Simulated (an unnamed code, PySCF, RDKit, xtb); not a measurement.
# C4H9FN2Si: which of the isomers drawn lies lowest?, part 3 of 3

A sample of isomers of C4H9FN2Si is drawn. Aim: find which of them has the lowest free energy at 298.15 K, then its properties. The sample is small against all isomers, and the most stable one of this formula need not be in it.

xtb, the unnamed code and PySCF; isolated molecules. The steps go on from the part before.

## 16. The cation at the same geometry (PBE0/def2-SVPD)

File input.yaml:

```yaml
crystal:
  periodic: [false, false, false]
  atoms:
    - {symbol: C, position_ang: [-3.127107, 1.761336, 1.808838]}
    - {symbol: C, position_ang: [-2.389133, 0.554252, 1.473684]}
    - {symbol: C, position_ang: [-1.770937, -0.453133, 1.202455]}
    - {symbol: C, position_ang: [-1.011717, -1.656806, 0.846320]}
    - {symbol: F, position_ang: [1.910895, -1.954108, 1.665602]}
    - {symbol: "N", position_ang: [0.053142, -1.440045, -0.112645]}
    - {symbol: "N", position_ang: [2.648000, -1.461905, -1.026429]}
    - {symbol: Si, position_ang: [1.674443, -1.065729, 0.314441]}
    - {symbol: H, position_ang: [-2.624418, 2.656255, 1.409450]}
    - {symbol: H, position_ang: [-4.147061, 1.736953, 1.393911]}
    - {symbol: H, position_ang: [-3.211384, 1.885977, 2.899885]}
    - {symbol: H, position_ang: [-0.566866, -2.088724, 1.757507]}
    - {symbol: H, position_ang: [-1.713282, -2.422734, 0.468736]}
    - {symbol: H, position_ang: [-0.274798, -1.108454, -1.013616]}
    - {symbol: H, position_ang: [2.038781, 0.318476, 0.715615]}
    - {symbol: H, position_ang: [2.547454, -2.349207, -1.505397]}
    - {symbol: H, position_ang: [3.569473, -1.060623, -1.149133]}
basis:
  gaussian: {orbitals: def2-SVPD}
total_charge: 1
magnetization: {spin_polarized: true, initial_magnetization: 1}
hamiltonian: {xc: {name: PBE0}}
```

The run is started by

```bash
dft run input.yaml --threads 4 --pin off --max-ram 7830MiB --events-out events.jsonl --progress --plain --runs-dir runs
```

What it wrote, shortened:

```text
Warning: RAYON_NUM_THREADS=4 ignored (pool sized by the plan → 4); use --threads N
Functional definition: PBE0
  name "PBE0"
[...]
2032 factors; their error is unknown
[...]
mean field -17838.23527654 eV, -655.5430552225 hartree, gradient 1.5e-5 eV, S^2 0.757227; 7 other end points of the search recorded, 0 dependent functions left out
reference -17838.23532219 eV, -655.5430569004 hartree; 35, 34 occupied and 204, 205 virtual orbitals, 2032 factors
Total energy: -17838.23532219 eV, -655.5430569004 hartree
```

Wall time 21 s (4 threads of Arm Neoverse V2, shared host); peak memory 1.1 GiB.

Difference from the parent: 8.88 eV.

## 17. The anion at the same geometry (PBE0/def2-SVPD)

Changes to input.yaml since step 16:

```diff
@@ -1 +1,3 @@
+basis:
+  gaussian: {orbitals: def2-SVPD}
 crystal:
@@ -8,4 +10,4 @@
     - {symbol: F, position_ang: [1.910895, -1.954108, 1.665602]}
-    - {symbol: "N", position_ang: [0.053142, -1.440045, -0.112645]}
-    - {symbol: "N", position_ang: [2.648000, -1.461905, -1.026429]}
+    - {symbol: N, position_ang: [0.053142, -1.440045, -0.112645]}
+    - {symbol: N, position_ang: [2.648000, -1.461905, -1.026429]}
     - {symbol: Si, position_ang: [1.674443, -1.065729, 0.314441]}
@@ -20,6 +22,5 @@
     - {symbol: H, position_ang: [3.569473, -1.060623, -1.149133]}
-basis:
-  gaussian: {orbitals: def2-SVPD}
-total_charge: 1
+total_charge: -1
 magnetization: {spin_polarized: true, initial_magnetization: 1}
 hamiltonian: {xc: {name: PBE0}}
+scf: {lower_state_search: "off"}
```

The run is started by

```bash
dft run input.yaml --threads 4 --pin off --max-ram 7830MiB --events-out events.jsonl --progress --plain --runs-dir runs
```

What it wrote, shortened:

```text
Warning: RAYON_NUM_THREADS=4 ignored (pool sized by the plan → 4); use --threads N
Functional definition: PBE0
  name "PBE0"
[...]
2032 factors; their error is unknown
[...]
mean field -17845.54460914 eV, -655.8116682414 hartree, gradient 1.6e-6 eV, S^2 0.750463; 0 other end points of the search recorded, 0 dependent functions left out
reference -17845.54466190 eV, -655.8116701803 hartree; 36, 35 occupied and 203, 204 virtual orbitals, 2032 factors
Total energy: -17845.54466190 eV, -655.8116701803 hartree
Checks for a lower state left out: stability, starts, cluster_reference, orbital_swaps, neighbouring_geometries, increment
```

It took 7.2 s on 4 threads of Arm Neoverse V2, shared host; peak memory 1 GiB.

Parent less the species with the added electron: -1.57 eV. The extra electron isn't bound at this geometry, so the number measures the basis, not the molecule.

## 18. The triplet at the same geometry (PBE0/def2-SVPD)

Changes to input.yaml since step 17:

```diff
@@ -1,3 +1 @@
-basis:
-  gaussian: {orbitals: def2-SVPD}
 crystal:
@@ -22,5 +20,5 @@
     - {symbol: H, position_ang: [3.569473, -1.060623, -1.149133]}
-total_charge: -1
-magnetization: {spin_polarized: true, initial_magnetization: 1}
+basis:
+  gaussian: {orbitals: def2-SVPD}
+magnetization: {spin_polarized: true, initial_magnetization: 2}
 hamiltonian: {xc: {name: PBE0}}
-scf: {lower_state_search: "off"}
```

The run is started by

```bash
dft run input.yaml --threads 4 --pin off --max-ram 7830MiB --events-out events.jsonl --progress --plain --runs-dir runs
```

What it wrote, shortened:

```text
Warning: RAYON_NUM_THREADS=4 ignored (pool sized by the plan → 4); use --threads N
Functional definition: PBE0
  name "PBE0"
[...]
2032 factors; their error is unknown
[...]
mean field -17841.67627106 eV, -655.6695094388 hartree, gradient 1.3e-6 eV, S^2 2.008182; 4 other end points of the search recorded, 0 dependent functions left out
reference -17841.67632125 eV, -655.6695112833 hartree; 36, 34 occupied and 203, 205 virtual orbitals, 2032 factors
Total energy: -17841.67632125 eV, -655.6695112833 hartree
```

Wall time 35 s (4 threads of Arm Neoverse V2, shared host); peak memory 1.6 GiB.

It lies 5.43 eV above the singlet.

## 19. What came out

The summary covers parts 1 to 3.

```
                                           quantity                                                                     value
                             lowest structure found                                                 CC#CCN[Si@H](N)F, singlet
                                      next finalist                    C=N[Si@H](F)NC1CC1, singlet, 10.1 kcal/mol higher in G
          share at equilibrium, among the finalists                                                                   100.0 %
                                             funnel  24 starts, 23 minima at GFN2-xTB, 13 screening runs, 3 relaxed, 3 ranked
                     dipole moment (PBE0/def2-SVPD)                                                                    2.13 D
                       HOMO energy (PBE0/def2-SVPD)                                                                  -7.07 eV
                       LUMO energy (PBE0/def2-SVPD)                                                                   0.52 eV
                     HOMO–LUMO gap (PBE0/def2-SVPD)                                                                   7.59 eV
              lowest excitation (TD-PBE0/def2-SVPD)                                                       6.28 eV (f = 0.009)
       strongest of the states computed, same level                                                       7.22 eV (f = 0.059)
lowest triplet excitation, same level, Tamm-Dancoff                                                                   5.24 eV
                         vertical ionisation energy                                                                   8.88 eV
                         vertical electron affinity                        -1.57 eV (unbound: the value depends on the basis)
                      vertical triplet less singlet                                                                  +5.43 eV
```

In words: The search ends on `CC#CCN[Si@H](N)F`. The margin of 10.1 kcal/mol over the next finalist is beyond the usual error of the last level; it says nothing of structures that weren't ranked. r2SCAN-D4/def2-SVP, PBE0-D3(BJ)/def2-SVP, HF/def2-SVP and MP2/def2-SVP already put its bonding pattern lowest among the structures in one piece; GFN2-xTB favours the singlet C=N[Si@H](F)NC1CC1 (c761d, not a finalist); HF/STO-3G favours the singlet C=C(F)[SiH]1NCCN1 (c593b, not a finalist). 8 minima inside the window were never screened. Lowest found is not proven lowest: the search is finite, and each finalist counts with one conformer. Only 7 drawn patterns were tried, so whole families of isomers are missing, and the result ranks this sample alone. The lowest isomer need not be the one that is made and kept in a bottle, which depends on barriers.
